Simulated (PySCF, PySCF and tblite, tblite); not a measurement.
# C₃H₃FO₃: telling isomers apart by computed NMR, part 4 of 4

PySCF and tblite. Atoms count from 0. Earlier steps stand in the parts before.

## Step 20: Averages, isomer E: properties at PBE0/pcSseg-1

What the job is given:

```
{"job": {"study": "conf", "smiles": "O=CO[C@H]1O[C@@H]1F", "search": {"seed": 5482, "n_embed": 200, "ff_keep": 26, "window": 2.5, "nmax": 6, "temps": [250, 298.15, 350], "t_ref": 298.15, "order": 0.0005}, "level": {"nmr": {"xc": "PBE0", "basis": "pcSseg-1"}}, "kind": "conf"}, "charge": 0, "multiplicity": 1}
O      1.848108    -1.486636    -0.532157
C      1.881282    -0.319293    -0.310507
O      0.867433     0.437405     0.131089
C     -0.340490    -0.206521     0.407501
O     -0.842312    -0.033969     1.694612
C     -1.508754     0.623114     0.688400
F     -2.729676     0.146036     0.373083
H      2.753001     0.336329    -0.452571
H     -0.433567    -1.198712    -0.025527
H     -1.486143     1.706900     0.669067
```

Log:

```text
conformer  sym    E(xTB)   E(DFT)   G(298.15 K)  weight  dipole/D
    1     C1      0.000    0.000    0.000   1.0000    2.484

mean shielding (ppm) by class
class atoms           250 K   298.15 K      350 K
  0 O  0           -108.847   -108.847   -108.847
  1 C  1              21.97      21.97      21.97
  2 O  2            102.809    102.809    102.809
  3 C  3            115.712    115.712    115.712
  4 O  4            224.651    224.651    224.651
  5 C  5             98.484     98.484     98.484
  6 F  6            347.901    347.901    347.901
  7 H  7             23.583     23.583     23.583
  8 H  8             25.564     25.564     25.564
  9 H  9             26.235     26.235     26.235
```

Wall time 11 s (1 thread of Arm Neoverse V1, shared host). This counts the runs that the step sums up.

The search (ETKDG and KDG, MMFF94s, GFN2-xTB) embedded 200 structures, kept 2 distinct ones after the force field and 1 after xTB; 1 was carried on (window 2.5 kcal/mol at the search's own energies). Energies: PBE0/pcSseg-1 with D3(BJ).

The conformers at 298 K:

```csv
no.,group,mirror pair,ΔE xTB,ΔE DFT,ΔG,weight (%),μ (D),O0–C1–O2–C3 (°),C1–O2–C3–O4 (°),"A, B, C (GHz)"
1,C1,no,0.00,0.00,0.00,100.0,2.48,2,124,"8.27, 1.41, 1.36"
```

Energies in kcal/mol. ΔG holds xTB vibrations and rotation, symmetry numbers and mirror pairs.

Shifts against references run at the same level (17O H2O 336.1, 19F CFCl3 170.9, 1H TMS 31.72, 13C TMS 186.9 ppm of shielding), by class of atoms, at 298 K:

```csv
atoms,environment,average
C1,ester carbonyl carbon,165.0
C5,three-membered-ring carbon bearing a halogen,88.4
C3,epoxide ring carbon,71.2
H7,hydrogen on an ester carbonyl carbon,8.13
H8,hydrogen on an epoxide ring carbon,6.15
H9,hydrogen on a three-membered-ring carbon bearing a halogen,5.48
O0,ester carbonyl oxygen,444.9
O2,ester alkoxy oxygen,233.3
O4,ether oxygen,111.4
F6,fluorine on an sp3 carbon,-177.0
```

Effective distances for nuclear Overhauser effects, ⟨r⁻⁶⟩^(−1/6) over all pairs of two classes (Å): H8···H9 3.17; H7···H8 3.56.

## Step 21: Shieldings, isomer B, conformer 1: mPW1PW91/pcSseg-1 in chloroform

What the job is given:

```
{"job": {"xc": "mPW1PW91", "basis": "pcSseg-1", "solvent": "chloroform", "kind": "nmr", "pop": false}, "charge": 0, "multiplicity": 1}
O      1.313816     1.253465     0.423366
C      1.073766     0.129728     0.084930
O      1.983369    -0.705204    -0.416049
C     -0.295704    -0.494447     0.093767
O     -1.123286    -0.152843     1.188712
C     -1.461997     0.395862    -0.006065
F     -2.561408    -0.098564    -0.599757
H      2.852912    -0.270899    -0.425909
H     -0.376938    -1.527241    -0.237407
H     -1.395648     1.474797    -0.128116
```

Log:

```text
coarse grid: 9464 points
cycle   1  E = -441.1723617909  dE =  1.527e+00  |g| = 1.116e+00  |ddm| = 2.937e+00
cycle   2  E = -440.7707548828  dE =  4.016e-01  |g| = 1.873e+00  |ddm| = 1.852e+00
cycle   3  E = -441.3783876027  dE = -6.076e-01  |g| = 2.477e-01  |ddm| = 1.310e+00
cycle   4  E = -441.3880931034  dE = -9.706e-03  |g| = 9.359e-02  |ddm| = 1.927e-01
cycle   5  E = -441.3895107288  dE = -1.418e-03  |g| = 1.852e-02  |ddm| = 5.797e-02
cycle   6  E = -441.3895763101  dE = -6.558e-05  |g| = 6.529e-03  |ddm| = 1.750e-02
cycle   7  E = -441.3895838054  dE = -7.495e-06  |g| = 1.713e-03  |ddm| = 4.594e-03
final grid: 94968 points
cycle   8  E = -441.4684690240  dE = -2.777e-05  |g| = 9.476e-03  |ddm| = 2.025e-02
cycle   9  E = -441.4684413722  dE =  2.765e-05  |g| = 1.577e-02  |ddm| = 1.398e-02
cycle  10  E = -441.4684837576  dE = -4.239e-05  |g| = 1.217e-03  |ddm| = 9.128e-03
cycle  11  E = -441.4684840062  dE = -2.486e-07  |g| = 3.428e-04  |ddm| = 8.490e-04
cycle  12  E = -441.4684840239  dE = -1.770e-08  |g| = 1.238e-04  |ddm| = 2.630e-04
cycle  13  E = -441.4684840268  dE = -2.939e-09  |g| = 2.441e-05  |ddm| = 1.045e-04
cycle  14  E = -441.4684840269  dE = -8.606e-11  |g| = 9.243e-06  |ddm| = 1.843e-05
converged SCF energy = -441.4684840269

GIAO shielding tensors (ppm)
atom      isotropic    diamagn.    paramagn.     s11        s22        s33       span
  0 O      -70.316     403.086    -473.402   -301.372   -207.017    297.441    598.813
  1 C       10.820     247.999    -237.179    -86.212     42.783     75.890    162.102
  2 O      116.873     392.064    -275.191    -51.666    163.218    239.067    290.733
  3 C      134.963     250.098    -115.135     93.651    122.885    188.353     94.703
  4 O      246.108     396.445    -150.337    110.265    237.718    390.342    280.077
  5 C       95.871     247.975    -152.104     47.536     78.183    161.894    114.359
  6 F      346.831     470.166    -123.334    267.451    345.195    427.848    160.397
  7 H       24.446      28.830      -4.385     18.976     21.171     33.190     14.214
  8 H       27.925      29.545      -1.620     21.493     28.106     34.175     12.682
  9 H       25.883      28.532      -2.649     20.335     26.132     31.182     10.848
```

Run time: 10 s. Hardware: 1 thread of Arm Neoverse V1, shared host.

This run: HOMO -8.58 eV, LUMO -0.64 eV; dipole 2.77 D.

## Step 22: Single-point energy, isomer B, conformer 1: PBE0/pcseg-1 in chloroform

The job, as its differences from that of step 21:

```diff
@@ -1,2 +1,2 @@
-{"job": {"xc": "mPW1PW91", "basis": "pcSseg-1", "solvent": "chloroform", "kind": "nmr", "pop": false}, "charge": 0, "multiplicity": 1}
+{"job": {"xc": "PBE0", "basis": "pcseg-1", "solvent": "chloroform", "kind": "sp"}, "charge": 0, "multiplicity": 1}
 O      1.313816     1.253465     0.423366
```

Log:

```text
coarse grid: 9464 points
cycle   1  E = -440.8021568322  dE =  1.508e+00  |g| = 1.003e+00  |ddm| = 3.381e+00
cycle   2  E = -440.4512790290  dE =  3.509e-01  |g| = 1.712e+00  |ddm| = 1.978e+00
cycle   3  E = -440.9804075224  dE = -5.291e-01  |g| = 2.186e-01  |ddm| = 1.366e+00
cycle   4  E = -440.9882700285  dE = -7.863e-03  |g| = 8.165e-02  |ddm| = 2.068e-01
cycle   5  E = -440.9894361265  dE = -1.166e-03  |g| = 1.549e-02  |ddm| = 6.102e-02
cycle   6  E = -440.9894830383  dE = -4.691e-05  |g| = 5.789e-03  |ddm| = 1.785e-02
cycle   7  E = -440.9894894286  dE = -6.390e-06  |g| = 1.380e-03  |ddm| = 4.892e-03
final grid: 94968 points
cycle   8  E = -441.0664567637  dE = -1.057e-05  |g| = 1.254e-02  |ddm| = 2.208e-02
cycle   9  E = -441.0664053720  dE =  5.139e-05  |g| = 2.099e-02  |ddm| = 2.250e-02
cycle  10  E = -441.0664852848  dE = -7.991e-05  |g| = 1.586e-03  |ddm| = 1.443e-02
cycle  11  E = -441.0664857555  dE = -4.707e-07  |g| = 2.544e-04  |ddm| = 1.236e-03
cycle  12  E = -441.0664857647  dE = -9.203e-09  |g| = 1.276e-04  |ddm| = 2.973e-04
cycle  13  E = -441.0664857680  dE = -3.277e-09  |g| = 2.776e-05  |ddm| = 1.228e-04
cycle  14  E = -441.0664857681  dE = -1.165e-10  |g| = 1.009e-05  |ddm| = 2.592e-05
converged SCF energy = -441.0664857681
```

It took 4.2 s on 1 thread of Arm Neoverse V1, shared host.

This run: HOMO -8.57 eV, LUMO -0.62 eV; dipole 2.79 D.

## Step 23: Shieldings, isomer B, conformer 2: mPW1PW91/pcSseg-1 in chloroform

What the job is given:

```
{"job": {"xc": "mPW1PW91", "basis": "pcSseg-1", "solvent": "chloroform", "kind": "nmr", "pop": false}, "charge": 0, "multiplicity": 1}
O      1.030306    -1.891895    -0.782873
C      0.812540    -0.794898    -0.352244
O      1.622657     0.246598    -0.534048
C     -0.441948    -0.433205     0.393868
O     -0.341343     0.578022     1.377723
C     -1.023206     0.909708     0.251034
F     -2.357366     1.014830     0.371699
H      2.421948    -0.043442    -1.004503
H     -1.089962    -1.266949     0.655332
H     -0.624743     1.685886    -0.398516
```

Log:

```text
coarse grid: 9464 points
cycle   1  E = -441.1714203505  dE =  1.530e+00  |g| = 1.117e+00  |ddm| = 2.933e+00
cycle   2  E = -440.7741800370  dE =  3.972e-01  |g| = 1.867e+00  |ddm| = 1.969e+00
cycle   3  E = -441.3783053292  dE = -6.041e-01  |g| = 2.435e-01  |ddm| = 1.405e+00
cycle   4  E = -441.3876146309  dE = -9.309e-03  |g| = 9.370e-02  |ddm| = 2.017e-01
cycle   5  E = -441.3890197763  dE = -1.405e-03  |g| = 2.000e-02  |ddm| = 6.068e-02
cycle   6  E = -441.3890933137  dE = -7.354e-05  |g| = 7.173e-03  |ddm| = 1.836e-02
cycle   7  E = -441.3891020193  dE = -8.706e-06  |g| = 1.822e-03  |ddm| = 5.245e-03
final grid: 94968 points
cycle   8  E = -441.4684141875  dE = -2.756e-05  |g| = 9.684e-03  |ddm| = 1.868e-02
cycle   9  E = -441.4683856037  dE =  2.858e-05  |g| = 1.607e-02  |ddm| = 1.478e-02
cycle  10  E = -441.4684295776  dE = -4.397e-05  |g| = 1.251e-03  |ddm| = 9.612e-03
cycle  11  E = -441.4684298413  dE = -2.637e-07  |g| = 3.405e-04  |ddm| = 8.995e-04
cycle  12  E = -441.4684298580  dE = -1.674e-08  |g| = 1.383e-04  |ddm| = 2.873e-04
cycle  13  E = -441.4684298617  dE = -3.713e-09  |g| = 2.385e-05  |ddm| = 1.178e-04
cycle  14  E = -441.4684298618  dE = -8.436e-11  |g| = 9.513e-06  |ddm| = 1.873e-05
converged SCF energy = -441.4684298618

GIAO shielding tensors (ppm)
atom      isotropic    diamagn.    paramagn.     s11        s22        s33       span
  0 O      -98.448     401.342    -499.789   -364.043   -207.793    276.493    640.536
  1 C       11.252     246.938    -235.685    -89.907     45.537     78.127    168.034
  2 O      132.585     393.194    -260.610    -31.752    179.314    250.193    281.945
  3 C      133.552     250.370    -116.819     91.248    117.867    191.540    100.292
  4 O      245.663     396.760    -151.097    116.593    227.252    393.144    276.552
  5 C       96.130     247.796    -151.666     47.670     78.888    161.832    114.162
  6 F      344.725     469.988    -125.263    265.135    342.723    426.318    161.182
  7 H       24.753      28.941      -4.188     19.137     21.271     33.851     14.714
  8 H       28.042      29.111      -1.070     21.856     27.705     34.564     12.708
  9 H       25.813      28.297      -2.484     20.082     26.238     31.119     11.037
```

It took 10 s on 1 thread of Arm Neoverse V1, shared host.

Key values: HOMO -8.46 eV, LUMO -0.59 eV; dipole 2.35 D.

## Step 24: Single-point energy, isomer B, conformer 2: PBE0/pcseg-1 in chloroform

The job, as its differences from that of step 23:

```diff
@@ -1,2 +1,2 @@
-{"job": {"xc": "mPW1PW91", "basis": "pcSseg-1", "solvent": "chloroform", "kind": "nmr", "pop": false}, "charge": 0, "multiplicity": 1}
+{"job": {"xc": "PBE0", "basis": "pcseg-1", "solvent": "chloroform", "kind": "sp"}, "charge": 0, "multiplicity": 1}
 O      1.030306    -1.891895    -0.782873
```

Log:

```text
coarse grid: 9464 points
cycle   1  E = -440.8009001189  dE =  1.511e+00  |g| = 1.005e+00  |ddm| = 3.377e+00
cycle   2  E = -440.4508803333  dE =  3.500e-01  |g| = 1.710e+00  |ddm| = 2.069e+00
cycle   3  E = -440.9801807387  dE = -5.293e-01  |g| = 2.162e-01  |ddm| = 1.438e+00
cycle   4  E = -440.9878205363  dE = -7.640e-03  |g| = 8.190e-02  |ddm| = 2.131e-01
cycle   5  E = -440.9889792868  dE = -1.159e-03  |g| = 1.687e-02  |ddm| = 6.336e-02
cycle   6  E = -440.9890331865  dE = -5.390e-05  |g| = 6.325e-03  |ddm| = 1.899e-02
cycle   7  E = -440.9890405219  dE = -7.335e-06  |g| = 1.497e-03  |ddm| = 5.506e-03
final grid: 94968 points
cycle   8  E = -441.0664183147  dE = -1.052e-05  |g| = 1.268e-02  |ddm| = 2.076e-02
cycle   9  E = -441.0663662254  dE =  5.209e-05  |g| = 2.116e-02  |ddm| = 2.323e-02
cycle  10  E = -441.0664474688  dE = -8.124e-05  |g| = 1.591e-03  |ddm| = 1.487e-02
cycle  11  E = -441.0664479390  dE = -4.702e-07  |g| = 2.611e-04  |ddm| = 1.260e-03
cycle  12  E = -441.0664479485  dE = -9.458e-09  |g| = 1.370e-04  |ddm| = 3.227e-04
cycle  13  E = -441.0664479523  dE = -3.797e-09  |g| = 2.775e-05  |ddm| = 1.357e-04
cycle  14  E = -441.0664479524  dE = -1.196e-10  |g| = 9.567e-06  |ddm| = 2.574e-05
converged SCF energy = -441.0664479524
```

Wall time 4.1 s (1 thread of Arm Neoverse V1, shared host).

Key values: HOMO -8.45 eV, LUMO -0.57 eV; dipole 2.36 D.

## Step 25: Boltzmann average, isomer B: properties at mPW1PW91/pcSseg-1 in chloroform

What the job is given:

```
{"job": {"study": "conf", "smiles": "O=C(O)[C@H]1O[C@@H]1F", "search": {"seed": 5482, "n_embed": 200, "ff_keep": 26, "window": 2.5, "nmax": 6, "temps": [250, 298.15, 350], "t_ref": 298.15, "order": 0.0005}, "level": {"nmr": {"xc": "mPW1PW91", "basis": "pcSseg-1", "solvent": "chloroform"}, "sp": {"xc": "PBE0", "basis": "pcseg-1", "solvent": "chloroform"}, "alter": {"geometry": "GFN1-xTB"}, "change": "mPW1PW91/pcSseg-1; solvent chloroform; energies PBE0/pcseg-1; GFN1-xTB geometries"}, "kind": "conf"}, "charge": 0, "multiplicity": 1}
O      1.313816     1.253465     0.423366
C      1.073766     0.129728     0.084930
O      1.983369    -0.705204    -0.416049
C     -0.295704    -0.494447     0.093767
O     -1.123286    -0.152843     1.188712
C     -1.461997     0.395862    -0.006065
F     -2.561408    -0.098564    -0.599757
H      2.852912    -0.270899    -0.425909
H     -0.376938    -1.527241    -0.237407
H     -1.395648     1.474797    -0.128116
```

Log:

```text
conformer  sym    E(xTB)   E(DFT)   G(298.15 K)  weight  dipole/D
    1     C1      0.000    0.008    0.000   0.5184    2.794
    2     C1      0.158    0.000    0.044   0.4816    2.363

mean shielding (ppm) by class
class atoms           250 K   298.15 K      350 K
  0 O  0            -83.856    -83.863    -83.875
  1 C  1             11.028     11.028     11.028
  2 O  2            124.435    124.439    124.446
  3 C  3            134.284    134.283    134.283
  4 O  4            245.894    245.894    245.894
  5 C  5             95.996     95.996     95.996
  6 F  6            345.818    345.817    345.816
  7 H  7             24.594     24.594     24.594
  8 H  8             27.981     27.981     27.981
  9 H  9             25.849     25.849     25.849
```

Wall time 29 s (1 thread of Arm Neoverse V1, shared host). This counts the runs that the step sums up.

Against the first level, at 298 K (shieldings, ppm; largest changes first):

```csv
atoms,PBE0/pcSseg-1,mPW1PW91/pcSseg-1 in chloroform,change
O0,-101.1,-83.9,+17.2
O2,129.9,124.4,-5.5
F6,341.4,345.8,+4.5
O4,242.6,245.9,+3.3
C1,14.4,11.0,-3.3
C3,136.1,134.3,-1.8
C5,97.0,96.0,-1.0
H7,25.39,24.59,-0.79
H8,28.33,27.98,-0.35
H9,26.15,25.85,-0.30
```

Weights: from PBE0/pcSseg-1 energies 1: 53 %, 2: 47 %; from PBE0/pcseg-1 in chloroform energies 1: 52 %, 2: 48 % (with a dispersion term where the level has one and the same thermal terms, so they don't follow from the SCF energies alone). Times: 21 s and 29 s.

## Step 26: The test of assignment

What the job is given:

```
{"job": {"study": "set", "relation": "constitutional isomers", "members": [{"smiles": "[O:1]=[CH:2][O:3][C@H:4]([F:5])[CH:6]=[O:7]"}, {"smiles": "[O:1]=[C:2]([OH:3])[C@H:4]1[O:5][C@@H:6]1[F:7]"}, {"smiles": "[O:1]=[CH:2][O:3][C@:4]1([F:5])[CH2:6][O:7]1"}, {"smiles": "[O:1]=[C:2]1[CH2:3][O:4][C@H:5]([F:6])[O:7]1"}, {"smiles": "[O:1]=[CH:2][O:3][C@H:4]1[O:5][C@@H:6]1[F:7]"}], "charge": 0, "search": {"seed": 5482, "n_embed": 200, "ff_keep": 26, "window": 2.5, "nmax": 6, "temps": [250, 298.15, 350], "t_ref": 298.15, "order": 0.0005}, "level": {"nmr": {"xc": "PBE0", "basis": "pcSseg-1"}}, "dp4": {"C": [1.5, 10], "H": [0.2, 10]}, "second_levels": [{"nmr": {"xc": "mPW1PW91", "basis": "pcSseg-1", "solvent": "chloroform"}, "wide": true, "sp": {"xc": "PBE0", "basis": "pcseg-1", "solvent": "chloroform"}, "alter": {"geometry": "GFN1-xTB"}, "change": "mPW1PW91/pcSseg-1; solvent chloroform; energies PBE0/pcseg-1; GFN1-xTB geometries"}], "kind": "set"}, "charge": 0, "multiplicity": 1}
O      1.054932     1.225099     0.492309
C      1.540938     0.218736     0.074165
O      0.851345    -0.804260    -0.423442
C     -0.535760    -0.582953    -0.527012
F     -0.783701     0.009415    -1.731313
C     -1.081020     0.311451     0.603364
O     -1.149110    -0.057096     1.737422
H      2.613396    -0.014522     0.049868
H     -1.018654    -1.568734    -0.533338
H     -1.483483     1.267519     0.235450
```

Log:

```text
isomer  G rel   conformers  SMILES
A    16.545      2   O=CO[C@H](F)C=O
B    19.653      2   O=C(O)[C@H]1O[C@@H]1F
C    30.613      3   O=CO[C@]1(F)CO1
D     0.000      1   O=C1CO[C@H](F)O1
E    30.498      1   O=CO[C@H]1O[C@@H]1F

signals of isomer B at the second level: probabilities [0.0, 1.0, 0.0, 0.0, 0.0]
```

The 5 candidates (constitutional isomers), with energies and dipoles from their ensembles above, at 298 K; shieldings at PBE0/pcSseg-1:

```csv
isomer,SMILES,conformers,ΔE,ΔG,μ rms (D)
A,O=CO[C@H](F)C=O,2,20.06,16.55,1.22
B,O=C(O)[C@H]1O[C@@H]1F,2,21.40,19.65,2.26
C,O=CO[C@]1(F)CO1,3,32.55,30.61,2.03
D,O=C1CO[C@H](F)O1,1,0.00,0.00,2.42
E,O=CO[C@H]1O[C@@H]1F,1,32.23,30.50,2.48
```

Energies in kcal/mol.

The signals of isomer B, computed at a second level (mPW1PW91/pcSseg-1 in chloroform on GFN1-xTB geometries), stand in for a spectrum. The test takes 3 C values. Each candidate's shieldings are matched to them as sorted lists by a straight-line fit, or by a shift alone where signals are few or close (slope 1; a small slope inflates the errors), and the errors are weighed by Student-t tails (C: width 1.5 ppm).

```csv
candidate,C slope,C mean error,C largest,P(C),P(all)
A,1.00,15.8,23.7,0.0,0.0
B,1.00,0.9,1.3,100.0,100.0
C,1.00,9.2,13.8,0.0,0.0
D,1.00,12.2,18.3,0.0,0.0
E,1.00,11.2,16.9,0.0,0.0
```

Errors in ppm, probabilities in per cent.

## Step 27: What came out

The summary covers parts 1 to 4.

```
                                                             quantity                                                 value
                                                 conformers, isomer A   2; the first in weight is no. 2 (C1), 95 % at 298 K
                                    root-mean-square dipole, isomer A                                                1.22 D
                        averaged 13C shifts, isomer A (PBE0/pcSseg-1)                                203.5, 163.9, 99.9 ppm
                         averaged 1H shifts, isomer A (PBE0/pcSseg-1)                                 10.17, 8.21, 6.96 ppm
                        averaged 19F shifts, isomer A (PBE0/pcSseg-1)                                            -174.0 ppm
                                                 conformers, isomer B   2; the first in weight is no. 1 (C1), 53 % at 298 K
                                    root-mean-square dipole, isomer B                                                2.26 D
                        averaged 13C shifts, isomer B (PBE0/pcSseg-1)                                 172.6, 89.9, 50.8 ppm
                         averaged 1H shifts, isomer B (PBE0/pcSseg-1)                                  6.33, 5.57, 3.38 ppm
                        averaged 19F shifts, isomer B (PBE0/pcSseg-1)                                            -170.4 ppm
                                                 conformers, isomer C   3; the first in weight is no. 1 (C1), 55 % at 298 K
                                    root-mean-square dipole, isomer C                                                2.03 D
                        averaged 13C shifts, isomer C (PBE0/pcSseg-1)                                162.2, 104.5, 53.1 ppm
                         averaged 1H shifts, isomer C (PBE0/pcSseg-1)                                  7.99, 3.38, 3.23 ppm
                        averaged 19F shifts, isomer C (PBE0/pcSseg-1)                                            -133.1 ppm
                                                 conformers, isomer D  1; the first in weight is no. 1 (C1), 100 % at 298 K
                                    root-mean-square dipole, isomer D                                                2.42 D
                        averaged 13C shifts, isomer D (PBE0/pcSseg-1)                                173.8, 123.3, 64.6 ppm
                         averaged 1H shifts, isomer D (PBE0/pcSseg-1)                                  6.84, 4.50, 4.32 ppm
                        averaged 19F shifts, isomer D (PBE0/pcSseg-1)                                             -93.0 ppm
                                                 conformers, isomer E  1; the first in weight is no. 1 (C1), 100 % at 298 K
                                    root-mean-square dipole, isomer E                                                2.48 D
                        averaged 13C shifts, isomer E (PBE0/pcSseg-1)                                 165.0, 88.4, 71.2 ppm
                         averaged 1H shifts, isomer E (PBE0/pcSseg-1)                                  8.13, 6.15, 5.48 ppm
                        averaged 19F shifts, isomer E (PBE0/pcSseg-1)                                            -177.0 ppm
                                                lowest in free energy                                              isomer D
signals of B (mPW1PW91/pcSseg-1 in chloroform on GFN1-xTB geometries)                                     best fit B, 100 %
```

**Reading.** At 298 K conformer 2 holds 95 % of the ensemble for isomer A (97 % at 250 K, 94 % at 350 K). xTB puts no. 1 lowest, DFT no. 2. Conformer 1 leads for isomer B with 53 % at 298 K, and its share goes from 53 % at 250 K to 53 % at 350 K. Among conformers of isomer B over 5 %, H7 differs by 0.33 ppm, while the average moves by 0.00 ppm from 250 to 350 K. Protons on O, N, S or Se exchange and bind to solvent, so their values hold for the lone molecule only. At 298 K conformer 1 holds 55 % of the ensemble for isomer C (60 % at 250 K, 50 % at 350 K). Among conformers of isomer C over 5 %, H9 differs by 1.83 ppm, while the average moves by 0.09 ppm from 250 to 350 K. The search found one conformer for isomer D in the window, so the averages are its own values. The search found one conformer for isomer E in the window, so the averages are its own values. The test names the right isomer, B, with 100 %. The stand-in spectrum is computed, so it shares conformers and some errors with the candidates; a measured one would test harder.
